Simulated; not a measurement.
# MoAu2: a trial structure relaxed, part 3 of 3

Where does MoAu2 go from the start given, CaC2 type (I4/mmm, No. 139)?

DFT PBE, scalar-relativistic, plane waves, PAW.

## 4. Full relaxation

Contents of input.yaml:

```yaml
crystal:
  lattice:
    - [-1.7355939411, 1.7355939411, 4.2661417373]
    - [1.7355939411, -1.7355939411, 4.2661417373]
    - [1.7355939411, 1.7355939411, -4.2661417373]
  atoms:
    - { symbol: Mo, position: [0.0, 0.0, 0.0] }
    - { symbol: Au, position: [0.6658595746, 0.6658595746, 0.0] }
    - { symbol: Au, position: [0.3341404254, 0.3341404254, 0.0] }
basis:
  ecutwfc: 420
kpoints:
  mp_grid: { grid: [18, 18, 18] }
hamiltonian:
  xc: pbe
scf:
  occupations: { method: gaussian, width: 0.1 }
output:
  forces: true
  stress: true
  eigenvalues: true
relax:
  adjacent_minimum: "off"
  f_tol: 0.01
  max_steps: 80
  cell: { stress_tol: 0.05 }
```

Command:

```console
> dft run input.yaml --threads 1 --pin off --max-ram 2560MiB --backend cpu --events-out ev --progress --plain --runs-dir out
```

Log:

```text
Warning: RAYON_NUM_THREADS=1 ignored (pool sized by the plan → 1); use --threads N
basis.fft_grid_basis auto: the FFT boxes are laid along the combinations [[1, 0, 1], [0, 1, 1], [0, 0, 1]] of the cell's own vectors, 3.471, 3.471 and 4.922 Å long. The dense box has 24×24×36 points. Along the cell's own vectors, as sized, it would have 36×36×36, 2.25 times as many. Of the 16 symmetry operations that the crystal satisfies within crystal.symmetry.tolerance (time reversal apart; of a slab, those that keep its plane) the dense box along the cell's own vectors carries 16, and the one as laid loses 12 of those. basis.fft_grid_basis: typed keeps the cell's own vectors: state it where this run's energies or levels are differenced outside the engine with another run's, or held beside a run that keeps those vectors.
Engine: dft, aarch64-unknown-linux-gnu
Pseudopotentials: kind: paw
Pseudopotential: Mo, paw, valence charge 14, recommended cutoff 420 eV (normal), Mo.paw
Pseudopotential: Au, paw, valence charge 19, recommended cutoff 420 eV (normal), Au.paw
Functional definition: PBE
  parameter kappa = 0.804
  parameter beta = 0.06672455060314922
  exchange = pbe_x(kappa = kappa, mu = beta*pi^2/3)
  correlation = pbe_c(beta = beta)
Crystal: 3 atoms, lattice volume = 51.403 Å³
Basis set: ecut = 420 eV, 1015 PW (Γ), FFT grids on a1+a3, a2+a3, a3, exchange–correlation on 48×48×72 points (8 copies of the dense FFT grid, shifted against one another)
Bands: 32, of which v1, the nominal top of the filled ones, is band 26 counted from 1 (25 counted from 0)
Symmetry: 16 space group operations
Space group: I4/mmm (ITA 139), of the structure as read, at distance tolerance 3.7e-5 Å
k-points: 480 of 5832
Non-local potential: Mo, projectors of the file, l = 0: 3, l = 1: 2, l = 2: 2, l = 3: 1
Non-local potential: Au, projectors of the file, l = 0: 3, l = 1: 2, l = 2: 2, l = 3: 1
PAW form: soft (Blöchl's): semilocal exchange-correlation on the pseudo side does not see the compensation charge
PAW one-centre angular grid: Mo, 590 points (default); XC on 64 Gauss nodes
PAW one-centre angular grid: Au, 590 points (default); XC on 64 Gauss nodes
Initial density: superposition of atomic densities (neutral atoms: chi_scale 0, normalization atom), corrected by the library's trained network
Initial wavefunctions: pseudopotential atomic-orbital guess
Functional: x = pbe(κ = 0.804, μ = 0.2195149727645171), c = pbe(β = 0.06672455060314922)
SCF iter   1: F=—  HF=-31253.430531 eV  |F-HF|=—  |Δ(HF+E_count)|=         —  Δρ=1.04e-2  dr2=4.20e-2  ethr=1.77e-3  ⟨swp⟩=5.1  Hψ=52198  notcnv=0
preconditioner: auto → Kerker (q_TF=auto, 2.734 Å⁻¹)  [metal: Δε(μ)=0.001 eV  Ē_g=7.866 eV  σ=0.100 eV  W_gap=0.01  n_scr=14 (ndim 8)  ℏωp=27.4 eV  f_vac=0.000  D(μ)=4.10/eV (n_scr^D=36)]
SCF iter   2: F=—  HF=-31253.429430 eV  |F-HF|=—  |Δ(HF+E_count)|=   1.10e-3  Δρ=5.79e-3  dr2=1.42e-2  ethr=8.08e-5  ⟨swp⟩=1.0  Hψ=19201  notcnv=0
SCF iter   3: F=—  HF=-31253.428009 eV  |F-HF|=—  |Δ(HF+E_count)|=   1.42e-3  Δρ=7.07e-4  dr2=3.88e-4  ethr=2.74e-5  ⟨swp⟩=1.7  Hψ=15570  notcnv=0
SCF iter   4: F=—  HF=-31253.427971 eV  |F-HF|=—  |Δ(HF+E_count)|=   3.81e-5  Δρ=2.30e-4  dr2=2.48e-5  ethr=7.47e-7  ⟨swp⟩=2.2  Hψ=21464  notcnv=0
SCF iter   5: F=—  HF=-31253.427961 eV  |F-HF|=—  |Δ(HF+E_count)|=   1.03e-5  Δρ=5.24e-5  dr2=1.36e-6  ethr=4.77e-8  ⟨swp⟩=2.5  Hψ=25998  notcnv=0
SCF iter   6: F=-31253.427961 eV  HF=-31253.427961 eV  |F-HF|=1.88e-9  |Δ(HF+E_count)|=   3.14e-8  Δρ=1.07e-5  dr2=4.92e-8  ethr=1.92e-10  ⟨swp⟩=6.4  Hψ=67419  notcnv=0
the search or the solves at the SCF's close seem to have found levels that the self-consistency loop had missed (the run counts 1). By its estimate they hold under 1e-12 electrons; where the run keeps them, the occupations were computed again with them
SCF 1 converged in 6 iterations: F = -31253.427961 eV  dr2 = 4.92e-8
relax step   1: F+E_penalty+E_count = -31253.42796088 eV  Δ(F+E_penalty+E_count) = +0.000e0 eV  max|allowed force component| = 4.810e-3 eV/Å  Δτ_max = 0.0000 Å  P = -0.059 GPa  Ω = 51.403 Å³  (6 SCF iters, dr2 threshold 1.00e-7 eV, accepted)
Crystal: 3 atoms, lattice volume = 51.284 Å³
Initial density: handed on by an earlier stage of this run
Initial wavefunctions: those handed on with the density
iter 1 solved again at ethr=1.04e-6 eV; its pass at ethr=3.10e-3 eV (dr2=5.39e-4 eV) is discarded
SCF iter   1: F=—  HF=-31253.429031 eV  |F-HF|=—  |Δ(HF+E_count)|=         —  Δρ=1.23e-3  dr2=5.23e-4  ethr=1.04e-6  ⟨swp⟩=2.1  Hψ=79218  notcnv=0
preconditioner: auto → Kerker (q_TF=auto, 2.735 Å⁻¹)  [metal: Δε(μ)=0.001 eV  Ē_g=7.909 eV  σ=0.100 eV  W_gap=0.01  n_scr=14 (ndim 8)  ℏωp=27.4 eV  f_vac=0.000  D(μ)=4.44/eV (n_scr^D=52)]
SCF iter   2: F=—  HF=-31253.428988 eV  |F-HF|=—  |Δ(HF+E_count)|=   4.33e-5  Δρ=7.21e-4  dr2=2.07e-4  ethr=1.01e-6  ⟨swp⟩=1.0  Hψ=15360  notcnv=0
SCF iter   3: F=—  HF=-31253.428958 eV  |F-HF|=—  |Δ(HF+E_count)|=   2.97e-5  Δρ=8.84e-5  dr2=3.75e-6  ethr=3.98e-7  ⟨swp⟩=2.5  Hψ=21558  notcnv=0
iter 4 did not close the SCF: its close was put off for the readings that it lacked (scf_convergence_deferred on its scf_iter line)
SCF iter   4: F=-31253.428957 eV  HF=-31253.428958 eV  |F-HF|=8.86e-8  |Δ(HF+E_count)|=   3.49e-7  Δρ=1.95e-5  dr2=2.22e-7  ethr=7.22e-9  ⟨swp⟩=2.7  Hψ=23250  notcnv=0
iter 5 did not close the SCF: its close was put off for the readings that it lacked (scf_convergence_deferred on its scf_iter line)
SCF iter   5: F=-31253.428957 eV  HF=-31253.428957 eV  |F-HF|=6.38e-9  |Δ(HF+E_count)|=   2.54e-8  Δρ=5.60e-6  dr2=1.72e-8  ethr=4.28e-10  ⟨swp⟩=2.5  Hψ=22541  notcnv=0
SCF iter   6: F=-31253.428957 eV  HF=-31253.428957 eV  |F-HF|=7.28e-11  |Δ(HF+E_count)|=  1.75e-10  Δρ=1.59e-6  dr2=8.02e-10  ethr=3.31e-11  ⟨swp⟩=2.0  Hψ=42433  notcnv=0
SCF 2 converged in 6 iterations: F = -31253.428957 eV  dr2 = 8.02e-10
relax step   2: F+E_penalty+E_count = -31253.42895748 eV  Δ(F+E_penalty+E_count) = -9.966e-4 eV  max|allowed force component| = 1.868e-2 eV/Å  Δτ_max = 0.0008 Å  P = +0.259 GPa  Ω = 51.284 Å³  energy of the carried Pulay correction = +2.779e-5 eV  (6 SCF iters, dr2 threshold 3.00e-7 eV, accepted)
Crystal: 3 atoms, lattice volume = 51.460 Å³
Basis set: ecut = 420 eV, 1031 PW (Γ), FFT grids on a1+a3, a2+a3, a3, exchange–correlation on 48×48×72 points (8 copies of the dense FFT grid, shifted against one another)
iter 1 solved again at ethr=1.68e-6 eV; its pass at ethr=3.10e-3 eV (dr2=8.75e-4 eV) is discarded
SCF iter   1: F=—  HF=-31253.429034 eV  |F-HF|=—  |Δ(HF+E_count)|=         —  Δρ=1.18e-3  dr2=8.57e-4  ethr=1.68e-6  ⟨swp⟩=2.1  Hψ=66707  notcnv=0
preconditioner: auto → Kerker (q_TF=auto, 2.733 Å⁻¹)  [metal: Δε(μ)=0.002 eV  Ē_g=7.886 eV  σ=0.100 eV  W_gap=0.01  n_scr=14 (ndim 8)  ℏωp=27.4 eV  f_vac=0.000  D(μ)=4.74/eV (n_scr^D=60)]
SCF iter   2: F=—  HF=-31253.428928 eV  |F-HF|=—  |Δ(HF+E_count)|=   1.07e-4  Δρ=6.33e-4  dr2=2.36e-4  ethr=1.65e-6  ⟨swp⟩=1.0  Hψ=15360  notcnv=0
SCF iter   3: F=—  HF=-31253.428875 eV  |F-HF|=—  |Δ(HF+E_count)|=   5.25e-5  Δρ=9.24e-5  dr2=5.82e-6  ethr=4.54e-7  ⟨swp⟩=1.2  Hψ=15637  notcnv=0
iter 4 did not close the SCF: its close was put off for the readings that it lacked (scf_convergence_deferred on its scf_iter line)
SCF iter   4: F=-31253.428873 eV  HF=-31253.428873 eV  |F-HF|=7.41e-8  |Δ(HF+E_count)|=   1.61e-6  Δρ=2.54e-5  dr2=2.65e-7  ethr=1.12e-8  ⟨swp⟩=2.6  Hψ=22072  notcnv=0
iter 5 did not close the SCF: its close was put off for the readings that it lacked (scf_convergence_deferred on its scf_iter line)
SCF iter   5: F=-31253.428873 eV  HF=-31253.428873 eV  |F-HF|=1.54e-9  |Δ(HF+E_count)|=   2.47e-8  Δρ=5.79e-6  dr2=7.62e-9  ethr=5.10e-10  ⟨swp⟩=2.1  Hψ=22917  notcnv=0
SCF iter   6: F=-31253.428873 eV  HF=-31253.428873 eV  |F-HF|=2.55e-10  |Δ(HF+E_count)|=   1.89e-9  Δρ=1.18e-6  dr2=6.36e-10  ethr=1.47e-11  ⟨swp⟩=1.1  Hψ=45301  notcnv=0
SCF 3 converged in 6 iterations: F = -31253.428873 eV  dr2 = 6.36e-10
relax step   3: F+E_penalty+E_count = -31253.42887343 eV  Δ(F+E_penalty+E_count) = +8.404e-5 eV  max|allowed force component| = 2.375e-2 eV/Å  Δτ_max = 0.0030 Å  P = -0.434 GPa  Ω = 51.460 Å³  energy of the carried Pulay correction = -3.792e-5 eV  (6 SCF iters, dr2 threshold 3.00e-7 eV, rejected (line search))
Crystal: 3 atoms, lattice volume = 51.342 Å³
iter 1 solved again at ethr=5.92e-7 eV; its pass at ethr=3.10e-3 eV (dr2=3.08e-4 eV) is discarded
SCF iter   1: F=—  HF=-31253.429153 eV  |F-HF|=—  |Δ(HF+E_count)|=         —  Δρ=6.59e-4  dr2=3.15e-4  ethr=5.92e-7  ⟨swp⟩=2.1  Hψ=64931  notcnv=0
preconditioner: auto → Kerker (q_TF=auto, 2.734 Å⁻¹)  [metal: Δε(μ)=0.002 eV  Ē_g=7.895 eV  σ=0.100 eV  W_gap=0.01  n_scr=14 (ndim 8)  ℏωp=27.4 eV  f_vac=0.000  D(μ)=4.59/eV (n_scr^D=52)]
SCF iter   2: F=—  HF=-31253.429115 eV  |F-HF|=—  |Δ(HF+E_count)|=   3.83e-5  Δρ=3.48e-4  dr2=8.59e-5  ethr=5.92e-7  ⟨swp⟩=1.0  Hψ=15360  notcnv=0
SCF iter   3: F=—  HF=-31253.429095 eV  |F-HF|=—  |Δ(HF+E_count)|=   1.97e-5  Δρ=5.43e-5  dr2=2.38e-6  ethr=1.65e-7  ⟨swp⟩=1.2  Hψ=15458  notcnv=0
SCF iter   4: F=—  HF=-31253.429095 eV  |F-HF|=—  |Δ(HF+E_count)|=   3.36e-7  Δρ=1.47e-5  dr2=8.43e-8  ethr=4.57e-9  ⟨swp⟩=2.4  Hψ=21199  notcnv=0
SCF iter   5: F=—  HF=-31253.429095 eV  |F-HF|=—  |Δ(HF+E_count)|=   1.14e-8  Δρ=3.29e-6  dr2=3.67e-9  ethr=1.62e-10  ⟨swp⟩=2.6  Hψ=27577  notcnv=0
SCF iter   6: F=—  HF=-31253.429095 eV  |F-HF|=—  |Δ(HF+E_count)|=  2.69e-10  Δρ=7.83e-7  dr2=4.38e-10  ethr=7.06e-12  ⟨swp⟩=2.3  Hψ=27987  notcnv=0
SCF iter   7: F=-31253.429095 eV  HF=-31253.429095 eV  |F-HF|=0.00e0  |Δ(HF+E_count)|=  2.91e-11  Δρ=1.73e-7  dr2=1.62e-11  ethr=1.00e-12  ⟨swp⟩=4.0  Hψ=73800  notcnv=0
SCF 4 converged in 7 iterations: F = -31253.429095 eV  dr2 = 1.62e-11
relax step   4: F+E_penalty+E_count = -31253.42909483 eV  Δ(F+E_penalty+E_count) = -1.374e-4 eV  max|allowed force component| = 1.611e-3 eV/Å  Δτ_max = 0.0014 Å  P = +0.013 GPa  Ω = 51.342 Å³  energy of the carried Pulay correction = +4.540e-6 eV  (7 SCF iters, accepted)
iter 1 solved again at ethr=5.70e-8 eV; its pass at ethr=3.10e-3 eV (dr2=2.96e-5 eV) is discarded
SCF iter   1: F=—  HF=-31253.429116 eV  |F-HF|=—  |Δ(HF+E_count)|=         —  Δρ=2.56e-4  dr2=1.68e-5  ethr=5.70e-8  ⟨swp⟩=2.1  Hψ=64844  notcnv=0
preconditioner: auto → Kerker (q_TF=auto, 2.734 Å⁻¹)  [metal: Δε(μ)=0.001 eV  Ē_g=7.898 eV  σ=0.100 eV  W_gap=0.01  n_scr=14 (ndim 8)  ℏωp=27.4 eV  f_vac=0.000  D(μ)=4.66/eV (n_scr^D=52)]
SCF iter   2: F=—  HF=-31253.429115 eV  |F-HF|=—  |Δ(HF+E_count)|=   9.61e-7  Δρ=1.48e-4  dr2=5.95e-6  ethr=3.23e-8  ⟨swp⟩=1.0  Hψ=15360  notcnv=0
SCF iter   3: F=—  HF=-31253.429110 eV  |F-HF|=—  |Δ(HF+E_count)|=   4.99e-6  Δρ=1.59e-5  dr2=1.60e-7  ethr=1.14e-8  ⟨swp⟩=2.3  Hψ=21158  notcnv=0
SCF iter   4: F=—  HF=-31253.429110 eV  |F-HF|=—  |Δ(HF+E_count)|=   2.18e-8  Δρ=5.05e-6  dr2=1.42e-8  ethr=3.07e-10  ⟨swp⟩=2.0  Hψ=21136  notcnv=0
iter 5 did not close the SCF: its close was put off for the readings that it lacked (scf_convergence_deferred on its scf_iter line)
SCF iter   5: F=-31253.429110 eV  HF=-31253.429110 eV  |F-HF|=6.91e-11  |Δ(HF+E_count)|=   2.25e-9  Δρ=1.12e-6  dr2=4.55e-10  ethr=2.72e-11  ⟨swp⟩=2.0  Hψ=21729  notcnv=0
SCF iter   6: F=-31253.429110 eV  HF=-31253.429110 eV  |F-HF|=3.27e-11  |Δ(HF+E_count)|=  1.09e-11  Δρ=2.54e-7  dr2=4.96e-11  ethr=1.00e-12  ⟨swp⟩=1.1  Hψ=44979  notcnv=0
SCF 5 converged in 6 iterations: F = -31253.429110 eV  dr2 = 4.96e-11
relax step   5: F+E_penalty+E_count = -31253.42910961 eV  Δ(F+E_penalty+E_count) = -1.478e-5 eV  max|allowed force component| = 4.083e-4 eV/Å  Δτ_max = 0.0001 Å  P = -0.001 GPa  Ω = 51.342 Å³  energy of the carried Pulay correction = +2.495e-6 eV  (6 SCF iters, dr2 threshold 1.24e-8 eV, accepted)
Initial wavefunctions: pseudopotential atomic-orbital guess (no wavefunctions were taken with the density)
iter 1 solved again at ethr=1.42e-8 eV; its pass at ethr=3.10e-3 eV (dr2=7.36e-6 eV) is discarded
SCF iter   1: F=—  HF=-31253.429077 eV  |F-HF|=—  |Δ(HF+E_count)|=         —  Δρ=1.52e-4  dr2=2.82e-7  ethr=1.42e-8  ⟨swp⟩=3.7  Hψ=97758  notcnv=0
preconditioner: auto → Kerker (q_TF=auto, 2.734 Å⁻¹)  [metal: Δε(μ)=0.001 eV  Ē_g=7.897 eV  σ=0.100 eV  W_gap=0.01  n_scr=14 (ndim 8)  ℏωp=27.4 eV  f_vac=0.000  D(μ)=4.66/eV (n_scr^D=52)]
SCF iter   2: F=—  HF=-31253.429096 eV  |F-HF|=—  |Δ(HF+E_count)|=   1.96e-5  Δρ=7.73e-5  dr2=7.24e-8  ethr=5.42e-10  ⟨swp⟩=1.0  Hψ=15361  notcnv=0
SCF iter   3: F=—  HF=-31253.429104 eV  |F-HF|=—  |Δ(HF+E_count)|=   8.28e-6  Δρ=7.35e-7  dr2=8.15e-11  ethr=1.39e-10  ⟨swp⟩=1.0  Hψ=15360  notcnv=0
iter 4 did not close the SCF: its close was put off for the readings that it lacked (scf_convergence_deferred on its scf_iter line)
SCF iter   4: F=-31253.429104 eV  HF=-31253.429104 eV  |F-HF|=0.00e0  |Δ(HF+E_count)|=  3.71e-10  Δρ=2.27e-7  dr2=1.60e-11  ethr=1.00e-12  ⟨swp⟩=2.1  Hψ=20132  notcnv=0
iter 5 did not close the SCF: its close was put off for the readings that it lacked (scf_convergence_deferred on its scf_iter line)
SCF iter   5: F=-31253.429104 eV  HF=-31253.429104 eV  |F-HF|=3.64e-12  |Δ(HF+E_count)|=  1.09e-11  Δρ=4.32e-8  dr2=5.71e-13  ethr=1.00e-12  ⟨swp⟩=1.0  Hψ=15360  notcnv=0
iter 6 did not close the SCF: its close was put off for the readings that it lacked (scf_convergence_deferred on its scf_iter line)
SCF iter   6: F=-31253.429104 eV  HF=-31253.429104 eV  |F-HF|=7.28e-12  |Δ(HF+E_count)|=  1.09e-11  Δρ=1.14e-8  dr2=1.27e-13  ethr=1.00e-12  ⟨swp⟩=1.0  Hψ=15360  notcnv=0
iter 7 did not close the SCF: its close was put off for the readings that it lacked (scf_convergence_deferred on its scf_iter line)
SCF iter   7: F=-31253.429104 eV  HF=-31253.429104 eV  |F-HF|=3.64e-12  |Δ(HF+E_count)|=  3.64e-12  Δρ=3.10e-9  dr2=5.52e-15  ethr=1.00e-12  ⟨swp⟩=1.0  Hψ=15360  notcnv=0
SCF iter   8: F=-31253.429104 eV  HF=-31253.429104 eV  |F-HF|=3.64e-12  |Δ(HF+E_count)|=    0.00e0  Δρ=5.43e-10  dr2=1.53e-16  ethr=1.00e-12  ⟨swp⟩=2.2  Hψ=41214  notcnv=0
SCF 6 converged in 8 iterations: F = -31253.429104 eV  dr2 = 1.53e-16
relax step   6: F+E_penalty+E_count = -31253.42910440 eV  Δ(F+E_penalty+E_count) = +5.214e-6 eV  max|allowed force component| = 4.407e-4 eV/Å  Δτ_max = 0.0000 Å  P = -0.002 GPa  Ω = 51.342 Å³  stress off target by 5.48e-3 GPa  SCF on the basis re-selected at this cell (its energy is not comparable with the rows above)  (8 SCF iters)
basis re-selected at this cell: Δ(F+E_penalty+E_count) = +5.214e-6 eV, ΔP = -0.000 GPa vs the last step (what re-selecting the basis moved, of the pressure what is left beyond the Pulay correction that the steps carried, after the strain that the cell walked since its last selection, with what the two solves' SCF thresholds leave and, on support functions, any second-order correction that the steps lacked; it is no measure of the basis error at this ecutwfc). This SCF's stress stands 5.48e-3 GPa from its target on what of the cell is left free (relax.cell.stress_tol is 5.00e-2 GPa) and its largest allowed force component is 4.41e-4 eV/Å (relax.f_tol is 1.00e-2 eV/Å): within both
SCF converged after 8 iterations
Free energy (F): -31253.429104 eV
Harris-Foulkes:  -31253.429104 eV  (|F-HF|=3.64e-12)
Internal energy: -31253.405784 eV  (E = F + TS)
E sigma→0 (E₀):  -31253.417444 eV
Entropy (-TS):   -0.023320 eV (-7.773 meV/atom)
Fermi energy:    20.467889 eV
--- Per-component energies (eV) ---
  E_band       = -515.573861
  E_kinetic    = 1646.691568
  E_local      = -4399.052349  (includes V_loc(G=0)·N_el)
  E_nonlocal   = 287.230406
  E_hartree    = 1796.055501
  E_xc         = -639.458008
  E_vxc        = -779.477353  (∫ρ·V_xc dr)
  E_paw        = -22611.900602  (= ΣΔE_a)
  E_vpaw       = -863.080064  (= ΣTr[D̂ρ^β])
  E_aug_tail   = 0.002929  (compensation charges beyond the density's cutoff)
  E_ewald      = -7332.975230
  E_smearing   = -0.023320  (= −TS)
  E_closure    = 0.000000  (closes the sum)
  Σ components = -31253.429104   (vs F -31253.429104, Δ=0.00e0)
--- Forces (eV/Å), atoms counted from 1 ---
  atom   1  Mo    -0.00000000     0.00000000     0.00000000
  atom   2  Au     0.00000000     0.00000000    -0.00044068
  atom   3  Au    -0.00000000     0.00000000     0.00044068
  max |Σ_I F_I| component: 2.83e-29 eV/Å
--- Stress (GPa, compression-positive) ---
       -0.005177      -0.000000       0.000000
       -0.000000      -0.005177       0.000000
        0.000000      -0.000000       0.005479
  P = ⅓ Tr σ = -0.0016 GPa (-0.016 kbar)
--- Band table (eV; the first three rows and the last of 480) ---
  k-point 0: bands = ["-85.8939", "-85.8814", "-40.9358", "-37.4389", "-37.3221", "-37.3008", "-37.3008", "-37.2196", "-37.2196", "-15.0705", "-14.9190", "-14.9190", "10.9149", "14.0581", "14.5756", "14.7204", "14.9620", "15.1669", "15.5694", "15.5694", "15.7878", "15.7878", "17.0658", "17.9466", "19.6231", "19.6231", "19.8384", "21.3247", "22.7732", "25.7786", "30.5939", "30.5939"]
  k-point 1: bands = ["-85.8938", "-85.8815", "-40.9355", "-37.4387", "-37.3272", "-37.3014", "-37.2937", "-37.2221", "-37.2195", "-15.0699", "-14.9219", "-14.9216", "11.0145", "14.0835", "14.5833", "14.7078", "14.9257", "15.1087", "15.5487", "15.5709", "15.7395", "15.8883", "16.9861", "18.0028", "19.6080", "19.6809", "19.8432", "21.3475", "23.0201", "25.8352", "29.0314", "30.0805"]
  k-point 2: bands = ["-85.8933", "-85.8819", "-40.9347", "-37.4381", "-37.3350", "-37.3034", "-37.2803", "-37.2296", "-37.2194", "-15.0681", "-14.9303", "-14.9291", "11.3017", "14.1591", "14.5728", "14.5930", "14.9401", "15.0087", "15.4586", "15.5760", "15.6305", "16.1048", "16.8882", "18.1378", "19.5585", "19.7969", "19.8694", "21.3698", "23.6972", "26.0095", "27.4701", "28.8953"]
  k-point 479: bands = ["-85.8916", "-85.8837", "-40.9379", "-37.3833", "-37.3747", "-37.3066", "-37.3066", "-37.2136", "-37.2136", "-15.0774", "-14.9179", "-14.9179", "12.7130", "13.2776", "13.4353", "14.0376", "14.9264", "14.9264", "15.1071", "16.1976", "16.1976", "16.2242", "16.4210", "17.4789", "19.4836", "21.0262", "21.0262", "21.2394", "21.5992", "25.2045", "25.2045", "30.6035"]
--- Relaxed structure (5 steps of the walk, 4 accepted, 1 SCFs on fresh bases) ---
  F+E_penalty+E_count = -31253.42910440 eV   max|allowed force component| = 4.407e-4 eV/Å   (the final SCF, on the basis selected at the relaxed cell)
  cell:  # Å, volume = 51.3416 Å³
    - [-1.727241591024911, 1.727241591024911, 4.302327960273658]
    - [1.727241591024911, -1.727241591024911, 4.302327960273658]
    - [1.727241591024911, 1.727241591024911, -4.302327960273658]
  atoms:
    - { symbol: Mo, position: [2.5414115124353253e-20, 2.5414115124353253e-20, 6.776477223683515e-35] }
    - { symbol: Au, position: [0.6659432107272445, 0.6659432107272445, -4.766201930652451e-35] }
    - { symbol: Au, position: [0.3340567892727555, 0.3340567892727555, -5.283633295831222e-35] }
```

Run time: 3.6 min. Hardware: 1 thread of Arm Neoverse V2, shared host; peak memory 0.79 GiB.

Step by step:

```csv
step,E - E(step 1) (eV/cell),largest force component (eV/Å),pressure (GPa),volume (Å³)
1,0.0000,0.0048,-0.06,51.40
2,-0.0010,0.0187,0.26,51.28
3,-0.0009,0.0238,-0.43,51.46
4,-0.0011,0.0016,0.01,51.34
5,-0.0011,0.0004,0.00,51.34
6,-0.0011,0.0004,0.00,51.34
```

Step 1 is the start. Step 6 repeats the geometry before it on a plane-wave basis chosen anew for that cell, so its energy need not be comparable with the rows above. Step 3 was tried and not accepted.

Lengths and angles in the start's conventional setting:

|  | before | after | change |
| --- | --- | --- | --- |
| a (Å) | 3.471 | 3.454 | -0.5 % |
| b (Å) | 3.471 | 3.454 | -0.5 % |
| c (Å) | 8.532 | 8.605 | +0.8 % |
| volume (Å³/atom) | 17.13 | 17.11 | -0.1 % |
| shortest distance (Å) | 2.830 | 2.829 | 0.0 % |
| space group (0.01 Å) | I4/mmm | I4/mmm | same |

Forces and stress were held to the start's 16 operations: a distortion of lower symmetry was not tested.

## 5. Results

What follows sums up all 3 parts. Changes of volume or cell count from the first structure of part 1.

Formation energies count from the elements, computed with the same settings in runs not shown here.

| quantity | value |
| --- | --- |
| cell (conventional) | a = 3.454 Å, b = 3.454 Å, c = 8.605 Å, α = 90.00°, β = 90.00°, γ = 90.00° |
| space group | I4/mmm (No. 139) |
| volume | 17.11 Å³/atom |
| gap on the mesh | none (metal) |
| formation energy from the elements | +0.420 eV/atom |

The space group stayed I4/mmm, and from the first guess the volume went from 18.10 to 17.11 Å³/atom. The formation energy of +0.42 eV/atom is positive, so the elements lie lower than this structure; another structure of the compound can lie lower. The runs treat Au without spin-orbit coupling. Where forces pass 15 eV/Å atoms stand far too close, the PAW spheres overlap strongly and those numbers are rough.
